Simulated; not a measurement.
# MgCd5: a trial structure relaxed

Aim: relax MgCd5 from this start, CaCu5 type (P6/mmm, No. 191), and see where it ends.

Computed with an electronic-structure code (DFT PBE, scalar-relativistic, plane waves, PAW, unless a step's input says otherwise).

## (1) The system as given

Symmetry: P6/mmm, No. 191, hexagonal system. Conventional cell: a = 5.778 Å, b = 5.778 Å, c = 4.640 Å, α = 90.00°, β = 90.00°, γ = 120.00°. Mg (site symmetry 6/mmm) has 18 Cd at 3.34 to 3.71 Å as nearest neighbours. Around Cd (site symmetry -6m2) lie 6 Cd at 2.86 Å. Cd (site symmetry mmm) has 8 Cd at 2.86 to 2.89 Å as nearest neighbours.

Coordinates:

```cif
data_structure
_symmetry_space_group_name_H-M 'P6/mmm'
_symmetry_Int_Tables_number 191
_cell_length_a 5.7775
_cell_length_b 5.7775
_cell_length_c 4.6402
_cell_angle_alpha 90.000
_cell_angle_beta 90.000
_cell_angle_gamma 120.000
_cell_volume 134.14
loop_
_atom_site_label
_atom_site_type_symbol
_atom_site_symmetry_multiplicity
_atom_site_Wyckoff_symbol
_atom_site_fract_x
_atom_site_fract_y
_atom_site_fract_z
_atom_site_occupancy
Mg1 Mg 1 a 0.00000 0.00000 0.00000 1
Cd1 Cd 2 c 0.33333 0.66667 0.00000 1
Cd2 Cd 3 g 0.50000 0.00000 0.50000 1
```

## (2) Probe: one point at the start

The input, input.yaml:

```yaml
crystal:
  lattice:
    - [5.7775070011, 0.0, 0.0]
    - [-2.8887535006, 5.0034678335, 0.0]
    - [0.0, 0.0, 4.6402024733]
  atoms:
    - { symbol: Mg, position: [0.0, 0.0, 0.0] }
    - { symbol: Cd, position: [0.3333333333, 0.6666666667, 0.0] }
    - { symbol: Cd, position: [0.6666666667, 0.3333333333, 0.0] }
    - { symbol: Cd, position: [0.5, 0.0, 0.5] }
    - { symbol: Cd, position: [0.5, 0.5, 0.5] }
    - { symbol: Cd, position: [0.0, 0.5, 0.5] }
basis:
  ecutwfc: 420
kpoints:
  mp_grid: { grid: [6, 6, 4] }
hamiltonian:
  xc: pbe
scf:
  occupations: { method: gaussian, width: 0.1 }
  lower_state_search: "off"
output:
  forces: true
  stress: true
  eigenvalues: true
```

Launch:

```sh
> dft run input.yaml --threads 1 --pin off --max-ram 2560MiB --backend cpu --events-out ev --progress --plain --runs-dir out
```

Standard output, shortened:

```text
[...]
SCF converged after 6 iterations
Free energy (F): -43195.221441 eV
[...]
E sigma→0 (E₀):  -43195.212273 eV
Entropy (-TS):   -0.018335 eV (-3.056 meV/atom)
Fermi energy:    12.817614 eV
[...]
--- Forces (eV/Å), atoms counted from 1 ---
  atom   1  Mg    -0.00000000     0.00000000     0.00000000
  atom   2  Cd     0.00000000     0.00000000     0.00000000
  atom   3  Cd    -0.00000000    -0.00000000     0.00000000
  atom   4  Cd    -0.00000000     0.00000000     0.00000000
  atom   5  Cd     0.00000000     0.00000000     0.00000000
  atom   6  Cd     0.00000000    -0.00000000     0.00000000
[...]
--- Stress (GPa, compression-positive) ---
        4.485507      -0.000000      -0.000000
       -0.000000       4.485507      -0.000000
       -0.000000      -0.000000       6.856130
  P = ⅓ Tr σ = 5.2757 GPa (52.757 kbar)
--- Band table (eV; the first three rows and the last of 21) ---
[...]
```

Run time: 6.2 s. Hardware: 1 thread of Intel Xeon 6975P-C (Granite Rapids), shared host; peak memory 0.47 GiB.

From the probe: pressure 5.3 GPa, largest force 0.00 eV/Å, gap on this mesh none (metal). With stress or forces this large, a rough relaxation on a coarse mesh goes ahead of the careful one.

## (3) Coarse relaxation

input.yaml, as its differences from that of step 2:

```diff
@@ -15,3 +15,3 @@
 kpoints:
-  mp_grid: { grid: [6, 6, 4] }
+  mp_grid: { grid: [3, 3, 4] }
 hamiltonian:
@@ -25 +25,6 @@
   eigenvalues: true
+relax:
+  adjacent_minimum: "off"
+  f_tol: 0.04
+  max_steps: 70
+  cell: { stress_tol: 0.4 }
```

Launch:

```sh
> dft run input.yaml --threads 1 --pin off --max-ram 2560MiB --backend cpu --events-out ev --progress --plain --runs-dir out
```

Standard output:

```text
Warning: RAYON_NUM_THREADS=1 ignored (pool sized by the plan → 1); use --threads N
Engine: dft, x86_64-unknown-linux-gnu
Pseudopotentials: kind: paw
Pseudopotential: Mg, paw, valence charge 10, recommended cutoff 420 eV (normal), Mg.paw
Pseudopotential: Cd, paw, valence charge 20, recommended cutoff 420 eV (normal), Cd.paw
Functional definition: PBE
  parameter kappa = 0.804
  parameter beta = 0.06672455060314922
  exchange = pbe_x(kappa = kappa, mu = beta*pi^2/3)
  correlation = pbe_c(beta = beta)
Crystal: 6 atoms, lattice volume = 134.137 Å³
Basis set: ecut = 420 eV, 2643 PW (Γ), exchange–correlation on 80×80×64 points (8 copies of the dense FFT grid, shifted against one another)
Bands: 66, of which v1, the nominal top of the filled ones, is band 55 counted from 1 (54 counted from 0)
Symmetry: 24 space group operations
Space group: P6/mmm (ITA 191), of the structure as read, at distance tolerance 5.1e-5 Å
k-points: 9 of 36
Non-local potential: Mg, projectors of the file, l = 0: 3, l = 1: 2, l = 2: 1
Non-local potential: Cd, projectors of the file, l = 0: 3, l = 1: 2, l = 2: 2, l = 3: 1
PAW form: soft (Blöchl's): semilocal exchange-correlation on the pseudo side does not see the compensation charge
PAW one-centre angular grid: Mg, 110 points (default); XC on 64 Gauss nodes
PAW one-centre angular grid: Cd, 590 points (default); XC on 64 Gauss nodes
Initial density: superposition of atomic densities (neutral atoms: chi_scale 0, normalization atom), corrected by the library's trained network
Initial wavefunctions: pseudopotential atomic-orbital guess
Functional: x = pbe(κ = 0.804, μ = 0.2195149727645171), c = pbe(β = 0.06672455060314922)
SCF iter   1: F=—  HF=-43195.565030 eV  |F-HF|=—  |Δ(HF+E_count)|=         —  Δρ=1.44e-3  dr2=3.51e-3  ethr=1.77e-3  ⟨swp⟩=8.0  Hψ=2252  notcnv=0  defer=6
preconditioner: auto → LDOS  [insulator: Δε(μ)=0.250 eV  Ē_g=12.374 eV  σ=0.100 eV  W_gap=0.67  n_scr=44 (ndim 8)  ℏωp=25.2 eV  f_vac=0.016  D(μ)=1.77/eV (n_scr^D=8)  ε∞_Penn≈5.2  β→1.0]
SCF iter   2: F=—  HF=-43195.565957 eV  |F-HF|=—  |Δ(HF+E_count)|=   9.26e-4  Δρ=5.02e-4  dr2=3.97e-4  ethr=3.19e-6  ⟨swp⟩=2.0  Hψ=966  notcnv=0  defer=9
SCF iter   3: F=—  HF=-43195.565891 eV  |F-HF|=—  |Δ(HF+E_count)|=   6.59e-5  Δρ=3.44e-4  dr2=1.19e-4  ethr=3.61e-7  ⟨swp⟩=2.0  Hψ=1050  notcnv=0  defer=9
SCF iter   4: F=—  HF=-43195.565855 eV  |F-HF|=—  |Δ(HF+E_count)|=   3.53e-5  Δρ=7.30e-5  dr2=9.77e-6  ethr=1.08e-7  ⟨swp⟩=2.0  Hψ=1034  notcnv=0  defer=9
SCF iter   5: F=—  HF=-43195.565853 eV  |F-HF|=—  |Δ(HF+E_count)|=   2.40e-6  Δρ=2.86e-5  dr2=2.19e-6  ethr=8.88e-9  ⟨swp⟩=2.0  Hψ=819  notcnv=0  defer=9
SCF iter   6: F=—  HF=-43195.565853 eV  |F-HF|=—  |Δ(HF+E_count)|=   2.46e-7  Δρ=2.37e-5  dr2=6.02e-7  ethr=1.99e-9  ⟨swp⟩=2.0  Hψ=919  notcnv=0  defer=9
SCF iter   7: F=-43195.565853 eV  HF=-43195.565853 eV  |F-HF|=1.03e-8  |Δ(HF+E_count)|=   1.99e-7  Δρ=2.96e-6  dr2=2.04e-8  ethr=9.09e-11  ⟨swp⟩=8.0  Hψ=2776  notcnv=0
SCF 1 converged in 7 iterations: F = -43195.565853 eV  dr2 = 2.04e-8
relax step   1: F+E_penalty+E_count = -43195.56585252 eV  Δ(F+E_penalty+E_count) = +0.000e0 eV  max|allowed force component| = 1.330e-17 eV/Å  Δτ_max = 0.0000 Å  P = +4.743 GPa  Ω = 134.137 Å³  (7 SCF iters, dr2 threshold 1.00e-7 eV, accepted)
Crystal: 6 atoms, lattice volume = 142.811 Å³
Basis set: ecut = 420 eV, 2789 PW (Γ), exchange–correlation on 80×80×64 points (8 copies of the dense FFT grid, shifted against one another)
Initial density: handed on by an earlier stage of this run
Initial wavefunctions: those handed on with the density
iter 1 solved again at ethr=1.62e-5 eV; its pass at ethr=3.10e-3 eV (dr2=1.78e-2 eV) is discarded
SCF iter   1: F=—  HF=-43195.795041 eV  |F-HF|=—  |Δ(HF+E_count)|=         —  Δρ=3.50e-3  dr2=2.02e-2  ethr=1.62e-5  ⟨swp⟩=2.1  Hψ=2817  notcnv=0
preconditioner: auto → LDOS  [insulator: Δε(μ)=0.540 eV  Ē_g=12.103 eV  σ=0.100 eV  W_gap=0.71  n_scr=46 (ndim 8)  ℏωp=24.5 eV  f_vac=0.022  D(μ)=3.06/eV (n_scr^D=20)  ε∞_Penn≈5.1  β→1.0]
SCF iter   2: F=—  HF=-43195.795360 eV  |F-HF|=—  |Δ(HF+E_count)|=   3.19e-4  Δρ=4.34e-3  dr2=1.92e-2  ethr=1.62e-5  ⟨swp⟩=2.0  Hψ=1139  notcnv=0
SCF iter   3: F=—  HF=-43195.789017 eV  |F-HF|=—  |Δ(HF+E_count)|=   6.34e-3  Δρ=5.10e-4  dr2=4.07e-4  ethr=1.62e-5  ⟨swp⟩=2.1  Hψ=1073  notcnv=0
SCF iter   4: F=—  HF=-43195.789082 eV  |F-HF|=—  |Δ(HF+E_count)|=   6.49e-5  Δρ=1.37e-4  dr2=4.74e-5  ethr=3.70e-7  ⟨swp⟩=2.1  Hψ=886  notcnv=0
SCF iter   5: F=—  HF=-43195.789087 eV  |F-HF|=—  |Δ(HF+E_count)|=   4.90e-6  Δρ=1.14e-4  dr2=1.85e-5  ethr=4.31e-8  ⟨swp⟩=2.0  Hψ=832  notcnv=0
SCF iter   6: F=—  HF=-43195.789081 eV  |F-HF|=—  |Δ(HF+E_count)|=   5.77e-6  Δρ=2.60e-5  dr2=1.80e-6  ethr=1.68e-8  ⟨swp⟩=2.0  Hψ=911  notcnv=0
SCF iter   7: F=-43195.789080 eV  HF=-43195.789081 eV  |F-HF|=2.63e-8  |Δ(HF+E_count)|=   2.84e-7  Δρ=8.03e-6  dr2=1.09e-7  ethr=5.45e-10  ⟨swp⟩=8.1  Hψ=2335  notcnv=0
the search or the solves at the SCF's close seem to have found levels that the self-consistency loop had missed (the run counts 1). By its estimate they hold under 1e-12 electrons; where the run keeps them, the occupations were computed again with them
SCF 2 converged in 7 iterations: F = -43195.789080 eV  dr2 = 1.09e-7
relax step   2: F+E_penalty+E_count = -43195.78908049 eV  Δ(F+E_penalty+E_count) = -2.232e-1 eV  max|allowed force component| = 1.041e-17 eV/Å  Δτ_max = 0.0000 Å  P = +0.850 GPa  Ω = 142.811 Å³  energy of the carried Pulay correction = -2.941e-3 eV  (7 SCF iters, dr2 threshold 6.00e-7 eV, accepted)
Crystal: 6 atoms, lattice volume = 144.805 Å³
Basis set: ecut = 420 eV, 2825 PW (Γ), exchange–correlation on 80×80×64 points (8 copies of the dense FFT grid, shifted against one another)
iter 1 solved again at ethr=1.06e-6 eV; its pass at ethr=3.10e-3 eV (dr2=1.17e-3 eV) is discarded
SCF iter   1: F=—  HF=-43195.799904 eV  |F-HF|=—  |Δ(HF+E_count)|=         —  Δρ=8.07e-4  dr2=1.12e-3  ethr=1.06e-6  ⟨swp⟩=2.8  Hψ=2857  notcnv=0
preconditioner: auto → LDOS  [insulator: Δε(μ)=0.431 eV  Ē_g=11.982 eV  σ=0.100 eV  W_gap=0.65  n_scr=46 (ndim 8)  ℏωp=24.3 eV  f_vac=0.022  D(μ)=2.90/eV (n_scr^D=20)  ε∞_Penn≈5.1  β→1.0]
SCF iter   2: F=—  HF=-43195.799962 eV  |F-HF|=—  |Δ(HF+E_count)|=   5.82e-5  Δρ=1.01e-3  dr2=1.11e-3  ethr=1.02e-6  ⟨swp⟩=2.0  Hψ=1089  notcnv=0
SCF iter   3: F=—  HF=-43195.799616 eV  |F-HF|=—  |Δ(HF+E_count)|=   3.46e-4  Δρ=1.66e-4  dr2=6.08e-5  ethr=1.01e-6  ⟨swp⟩=2.0  Hψ=1006  notcnv=0
SCF iter   4: F=—  HF=-43195.799781 eV  |F-HF|=—  |Δ(HF+E_count)|=   1.65e-4  Δρ=5.57e-5  dr2=7.05e-6  ethr=5.53e-8  ⟨swp⟩=2.0  Hψ=871  notcnv=0
SCF iter   5: F=—  HF=-43195.799780 eV  |F-HF|=—  |Δ(HF+E_count)|=   6.09e-7  Δρ=4.64e-5  dr2=2.65e-6  ethr=6.41e-9  ⟨swp⟩=2.4  Hψ=988  notcnv=0
SCF iter   6: F=-43195.799779 eV  HF=-43195.799779 eV  |F-HF|=3.12e-9  |Δ(HF+E_count)|=   9.07e-7  Δρ=6.81e-6  dr2=8.16e-8  ethr=5.45e-10  ⟨swp⟩=2.8  Hψ=2129  notcnv=0
SCF 3 converged in 6 iterations: F = -43195.799779 eV  dr2 = 8.16e-8
relax step   3: F+E_penalty+E_count = -43195.79977913 eV  Δ(F+E_penalty+E_count) = -1.070e-2 eV  max|allowed force component| = 2.525e-17 eV/Å  Δτ_max = 0.0000 Å  P = +0.268 GPa  Ω = 144.805 Å³  energy of the carried Pulay correction = -3.588e-3 eV  (6 SCF iters, dr2 threshold 6.00e-7 eV, accepted)
Crystal: 6 atoms, lattice volume = 145.745 Å³
Basis set: ecut = 420 eV, 2861 PW (Γ), exchange–correlation on 80×80×64 points (8 copies of the dense FFT grid, shifted against one another)
iter 1 solved again at ethr=1.74e-7 eV; its pass at ethr=3.10e-3 eV (dr2=1.91e-4 eV) is discarded
SCF iter   1: F=—  HF=-43195.800423 eV  |F-HF|=—  |Δ(HF+E_count)|=         —  Δρ=3.49e-4  dr2=2.07e-4  ethr=1.74e-7  ⟨swp⟩=3.0  Hψ=2663  notcnv=0
preconditioner: auto → LDOS  [insulator: Δε(μ)=0.362 eV  Ē_g=11.945 eV  σ=0.100 eV  W_gap=0.61  n_scr=46 (ndim 8)  ℏωp=24.2 eV  f_vac=0.023  D(μ)=2.78/eV (n_scr^D=20)  ε∞_Penn≈5.1  β→1.0]
SCF iter   2: F=—  HF=-43195.800654 eV  |F-HF|=—  |Δ(HF+E_count)|=   2.30e-4  Δρ=4.46e-4  dr2=2.17e-4  ethr=1.74e-7  ⟨swp⟩=2.0  Hψ=1089  notcnv=0
SCF iter   3: F=—  HF=-43195.800586 eV  |F-HF|=—  |Δ(HF+E_count)|=   6.76e-5  Δρ=9.18e-5  dr2=1.08e-5  ethr=1.74e-7  ⟨swp⟩=2.0  Hψ=1031  notcnv=0
SCF iter   4: F=—  HF=-43195.800583 eV  |F-HF|=—  |Δ(HF+E_count)|=   3.05e-6  Δρ=2.47e-5  dr2=9.39e-7  ethr=9.81e-9  ⟨swp⟩=2.0  Hψ=1023  notcnv=0
SCF iter   5: F=-43195.800582 eV  HF=-43195.800583 eV  |F-HF|=4.90e-7  |Δ(HF+E_count)|=   5.62e-8  Δρ=2.13e-5  dr2=5.20e-7  ethr=5.45e-10  ⟨swp⟩=6.7  Hψ=2363  notcnv=0
SCF 4 converged in 5 iterations: F = -43195.800582 eV  dr2 = 5.20e-7
relax step   4: F+E_penalty+E_count = -43195.80058233 eV  Δ(F+E_penalty+E_count) = -8.032e-4 eV  max|allowed force component| = 3.103e-17 eV/Å  Δτ_max = 0.0000 Å  P = +0.003 GPa  Ω = 145.745 Å³  energy of the carried Pulay correction = -3.889e-3 eV  (5 SCF iters, dr2 threshold 6.00e-7 eV, accepted)
Basis set: ecut = 420 eV, 2861 PW (Γ), exchange–correlation on 80×80×72 points (8 copies of the dense FFT grid, shifted against one another)
Initial wavefunctions: pseudopotential atomic-orbital guess (no wavefunctions were taken with the density)
iter 1 solved again at ethr=2.56e-8 eV; its pass at ethr=3.10e-3 eV (dr2=2.82e-5 eV) is discarded
SCF iter   1: F=—  HF=-43195.803713 eV  |F-HF|=—  |Δ(HF+E_count)|=         —  Δρ=1.92e-4  dr2=9.42e-6  ethr=2.56e-8  ⟨swp⟩=3.3  Hψ=3683  notcnv=0
preconditioner: auto → LDOS  [insulator: Δε(μ)=0.364 eV  Ē_g=11.939 eV  σ=0.100 eV  W_gap=0.62  n_scr=46 (ndim 8)  ℏωp=24.2 eV  f_vac=0.023  D(μ)=2.79/eV (n_scr^D=20)  ε∞_Penn≈5.1  β→1.0]
SCF iter   2: F=—  HF=-43195.803785 eV  |F-HF|=—  |Δ(HF+E_count)|=   7.16e-5  Δρ=8.86e-5  dr2=6.79e-6  ethr=8.56e-9  ⟨swp⟩=2.0  Hψ=1089  notcnv=0
SCF iter   3: F=—  HF=-43195.803783 eV  |F-HF|=—  |Δ(HF+E_count)|=   2.43e-6  Δρ=3.31e-5  dr2=1.07e-6  ethr=6.17e-9  ⟨swp⟩=2.0  Hψ=1056  notcnv=0
SCF iter   4: F=—  HF=-43195.803782 eV  |F-HF|=—  |Δ(HF+E_count)|=   2.94e-7  Δρ=7.57e-6  dr2=5.72e-8  ethr=9.77e-10  ⟨swp⟩=2.0  Hψ=827  notcnv=0
SCF iter   5: F=-43195.803782 eV  HF=-43195.803782 eV  |F-HF|=2.62e-9  |Δ(HF+E_count)|=   1.23e-8  Δρ=1.76e-6  dr2=3.41e-9  ethr=3.49e-12  ⟨swp⟩=4.4  Hψ=2454  notcnv=0
SCF 5 converged in 5 iterations: F = -43195.803782 eV  dr2 = 3.41e-9
relax step   5: F+E_penalty+E_count = -43195.80378232 eV  Δ(F+E_penalty+E_count) = -3.200e-3 eV  max|allowed force component| = 3.219e-17 eV/Å  Δτ_max = 0.0000 Å  P = -0.010 GPa  Ω = 145.745 Å³  stress off target by 3.57e-2 GPa  SCF on the basis re-selected at this cell (its energy is not comparable with the rows above)  (5 SCF iters)
basis re-selected at this cell: Δ(F+E_penalty+E_count) = -3.200e-3 eV, ΔP = -0.013 GPa vs the last step (what re-selecting the basis moved, of the pressure what is left beyond the Pulay correction that the steps carried, after the strain that the cell walked since its last selection, with what the two solves' SCF thresholds leave and, on support functions, any second-order correction that the steps lacked; it is no measure of the basis error at this ecutwfc). The dense FFT grid was sized anew with the basis: this SCF ran on 40×40×36 points, the steps before it on 40×40×32, so part of this shift can come from that change (see relax.cell in the input reference). This SCF's stress stands 3.57e-2 GPa from its target on what of the cell is left free (relax.cell.stress_tol is 4.00e-1 GPa) and its largest allowed force component is 3.22e-17 eV/Å (relax.f_tol is 4.00e-2 eV/Å): within both
SCF converged after 5 iterations
Free energy (F): -43195.803782 eV
Harris-Foulkes:  -43195.803782 eV  (|F-HF|=2.62e-9)
Internal energy: -43195.789855 eV  (E = F + TS)
E sigma→0 (E₀):  -43195.796819 eV
Entropy (-TS):   -0.013928 eV (-2.321 meV/atom)
Fermi energy:    11.244673 eV
--- Per-component energies (eV) ---
  E_band       = -2601.843713
  E_kinetic    = 2596.730766
  E_local      = -19249.911442  (includes V_loc(G=0)·N_el)
  E_nonlocal   = 255.384934
  E_hartree    = 8831.161776
  E_xc         = -913.441190
  E_vxc        = -1146.763229  (∫ρ·V_xc dr)
  E_paw        = -20702.506322  (= ΣΔE_a)
  E_vpaw       = -2719.616210  (= ΣTr[D̂ρ^β])
  E_aug_tail   = 0.000071  (compensation charges beyond the density's cutoff)
  E_ewald      = -14013.208447
  E_smearing   = -0.013928  (= −TS)
  E_closure    = 0.000000  (closes the sum)
  Σ components = -43195.803782   (vs F -43195.803782, Δ=0.00e0)
--- Forces (eV/Å), atoms counted from 1 ---
  atom   1  Mg     0.00000000     0.00000000     0.00000000
  atom   2  Cd    -0.00000000    -0.00000000    -0.00000000
  atom   3  Cd     0.00000000     0.00000000     0.00000000
  atom   4  Cd    -0.00000000    -0.00000000     0.00000000
  atom   5  Cd     0.00000000    -0.00000000     0.00000000
  atom   6  Cd     0.00000000     0.00000000     0.00000000
  max |Σ_I F_I| component: 2.31e-18 eV/Å
--- Stress (GPa, compression-positive) ---
        0.003565       0.000000      -0.000000
        0.000000       0.003565      -0.000000
       -0.000000      -0.000000      -0.035662
  P = ⅓ Tr σ = -0.0095 GPa (-0.095 kbar)
--- Band table (eV; the first three rows and the last of 9) ---
  k-point 0: bands = ["-91.6636", "-91.6592", "-91.6592", "-91.5970", "-91.5968", "-65.5349", "-52.7764", "-52.7306", "-52.7306", "-52.7163", "-52.6968", "-52.6968", "-52.6891", "-52.6891", "-52.6753", "-52.6623", "-52.6490", "-52.6397", "-52.6397", "-52.6344", "-52.6344", "-32.2983", "-32.2859", "-32.2859", "1.0790", "1.7455", "1.7455", "1.7966", "1.8616", "1.8616", "2.0626", "2.2651", "2.2651", "2.3757", "2.3757", "2.4505", "2.5811", "2.5837", "2.5837", "2.6390", "2.6390", "2.7735", "2.8174", "2.8174", "2.9776", "2.9776", "3.2212", "3.2212", "3.3381", "3.3954", "8.5962", "9.7786", "10.0949", "10.0949", "10.7685", "10.7685", "10.9896", "12.0294", "15.4565", "16.3431", "16.3431", "16.4447", "16.6493", "16.6493", "16.6915", "16.7725"]
  k-point 1: bands = ["-91.6636", "-91.6592", "-91.6592", "-91.5971", "-91.5968", "-65.5349", "-52.7782", "-52.7303", "-52.7303", "-52.7102", "-52.6986", "-52.6986", "-52.6890", "-52.6890", "-52.6753", "-52.6604", "-52.6551", "-52.6379", "-52.6379", "-52.6348", "-52.6348", "-32.2983", "-32.2859", "-32.2859", "1.1954", "1.4858", "1.7500", "1.7500", "1.9973", "1.9973", "2.0211", "2.0211", "2.1405", "2.4267", "2.4267", "2.4798", "2.4921", "2.4921", "2.7713", "2.7989", "2.7989", "2.8341", "2.8455", "2.8455", "3.0317", "3.0317", "3.1199", "3.1199", "3.3381", "3.7525", "7.2448", "8.9145", "10.4428", "10.4428", "11.2238", "11.2238", "12.0618", "13.1330", "13.8532", "13.8532", "14.4893", "14.5978", "14.5978", "15.1108", "19.5473", "20.1642"]
  k-point 2: bands = ["-91.6635", "-91.6593", "-91.6593", "-91.5971", "-91.5968", "-65.5349", "-52.7801", "-52.7300", "-52.7300", "-52.7024", "-52.7003", "-52.7003", "-52.6890", "-52.6890", "-52.6753", "-52.6630", "-52.6585", "-52.6362", "-52.6362", "-52.6352", "-52.6352", "-32.2983", "-32.2859", "-32.2859", "1.2973", "1.3269", "1.7163", "1.7163", "1.9535", "1.9535", "2.1621", "2.1621", "2.2316", "2.3378", "2.4823", "2.4823", "2.5453", "2.5453", "2.5482", "2.5482", "2.7691", "2.8548", "2.8548", "2.9502", "2.9502", "3.0952", "3.2694", "3.2694", "3.3382", "4.8846", "5.1415", "9.4556", "11.2140", "11.2140", "11.6893", "12.1734", "12.1734", "12.1970", "12.1970", "12.4836", "13.0050", "13.0050", "14.0866", "18.6809", "19.2162", "21.8794"]
  k-point 8: bands = ["-91.6614", "-91.6614", "-91.6592", "-91.5969", "-91.5969", "-65.5349", "-52.7528", "-52.7528", "-52.7224", "-52.7013", "-52.7013", "-52.7003", "-52.6967", "-52.6852", "-52.6852", "-52.6601", "-52.6601", "-52.6365", "-52.6357", "-52.6357", "-52.6348", "-32.2983", "-32.2859", "-32.2859", "1.7249", "1.7249", "1.8894", "1.9011", "2.0067", "2.0067", "2.0775", "2.0775", "2.0843", "2.3736", "2.3736", "2.4323", "2.4323", "2.5890", "2.5964", "2.6839", "2.7318", "2.7318", "2.8253", "2.8584", "2.9084", "2.9084", "2.9995", "2.9995", "3.0289", "6.4739", "6.4739", "7.1751", "7.1751", "8.6741", "8.9880", "14.0641", "14.1692", "14.1692", "14.3061", "14.3061", "14.5377", "18.8415", "18.8415", "19.2398", "19.5700", "19.7153"]
--- Relaxed structure (4 steps of the walk, 4 accepted, 1 SCFs on fresh bases) ---
  F+E_penalty+E_count = -43195.80378232 eV   max|allowed force component| = 3.219e-17 eV/Å   (the final SCF, on the basis selected at the relaxed cell)
  cell:  # Å, volume = 145.7450 Å³
    - [5.83584834550005, 2.915895026049986e-11, 2.8962415468814326e-45]
    - [-2.9179241727752774, 5.05399291982185, 5.01992800684711e-34]
    - [0.0, 4.655467593352045e-34, 4.941458618189102]
  atoms:
    - { symbol: Mg, position: [-3.306678949366486e-35, -1.440940348751874e-35, -5.147557589468029e-85] }
    - { symbol: Cd, position: [0.33333333333333326, 0.6666666666666666, 2.1382117680737565e-50] }
    - { symbol: Cd, position: [0.6666666666666667, 0.33333333333333326, 5.345529420184391e-51] }
    - { symbol: Cd, position: [0.49999999999999994, -4.605732207379821e-35, 0.5] }
    - { symbol: Cd, position: [0.49999999999999994, 0.49999999999999994, 0.5] }
    - { symbol: Cd, position: [-2.3028661037098402e-35, 0.4999999999999999, 0.5] }
```

Wall time 17 s (1 thread of Intel Xeon 6975P-C (Granite Rapids), shared host); peak memory 0.45 GiB.

Step by step:

```
step  E - E(step 1) (eV/cell)  largest force component (eV/Å)  pressure (GPa)  volume (Å³)
   1                   0.0000                          0.0000            4.74       134.14
   2                  -0.2232                          0.0000            0.85       142.81
   3                  -0.2339                          0.0000            0.27       144.81
   4                  -0.2347                          0.0000            0.00       145.75
   5                  -0.2379                          0.0000           -0.01       145.75
```

Step 1 is the start. Step 5 repeats the geometry before it on a plane-wave basis chosen anew for that cell, so its energy need not be comparable with the rows above.

|  | before | after | change |
| --- | --- | --- | --- |
| a (Å) | 5.778 | 5.836 | +1.0 % |
| b (Å) | 5.778 | 5.836 | +1.0 % |
| c (Å) | 4.640 | 4.941 | +6.5 % |
| volume (Å³/atom) | 22.36 | 24.29 | +8.7 % |
| shortest distance (Å) | 2.857 | 2.918 | +2.1 % |
| space group (0.01 Å) | P6/mmm | P6/mmm | same |

The run keeps the 24 symmetry operations of the start, so it could not have lowered the symmetry.

[end of part 1 of 3]
